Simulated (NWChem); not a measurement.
System: 2,3,3,3-tetrafluoropropene (C3H2F4); SMILES C=C(C(F)(F)F)F

```xyz
9

C     -1.2579     1.5822     0.0008
C     -0.1147     0.9128     0.0003
F      1.0736     1.5019    -0.0014
C      0.0216    -0.5880     0.0000
F      0.6808    -1.0020    -1.0814
F      0.7034    -1.0001     1.0679
F     -1.1712    -1.1760     0.0128
H     -2.2040     1.0433     0.0024
H     -1.2557     2.6732    -0.0001
```
Atoms are numbered in this order, from 1.

Program: NWChem. Pople sets run with spherical d functions. All runs use the structure optimised with PBE0/def2-SVP. Static field.

```tsv
level	basis functions	isotropic polarisability (bohr³)	anisotropy (bohr³)
PBE/6-31G*	102	32.3	19.9
PBE/6-31+G*	130	40.2	17.1
PBE/def2-SVP	108	32.4	[?]
PBE/def2-SVPD	168	42.6	16.2
PBE/aug-cc-pVDZ	179	43.1	16.2
```

### Question
What belongs in the gaps?

### Answer

- PBE/def2-SVP, anisotropy (bohr³): 18.6
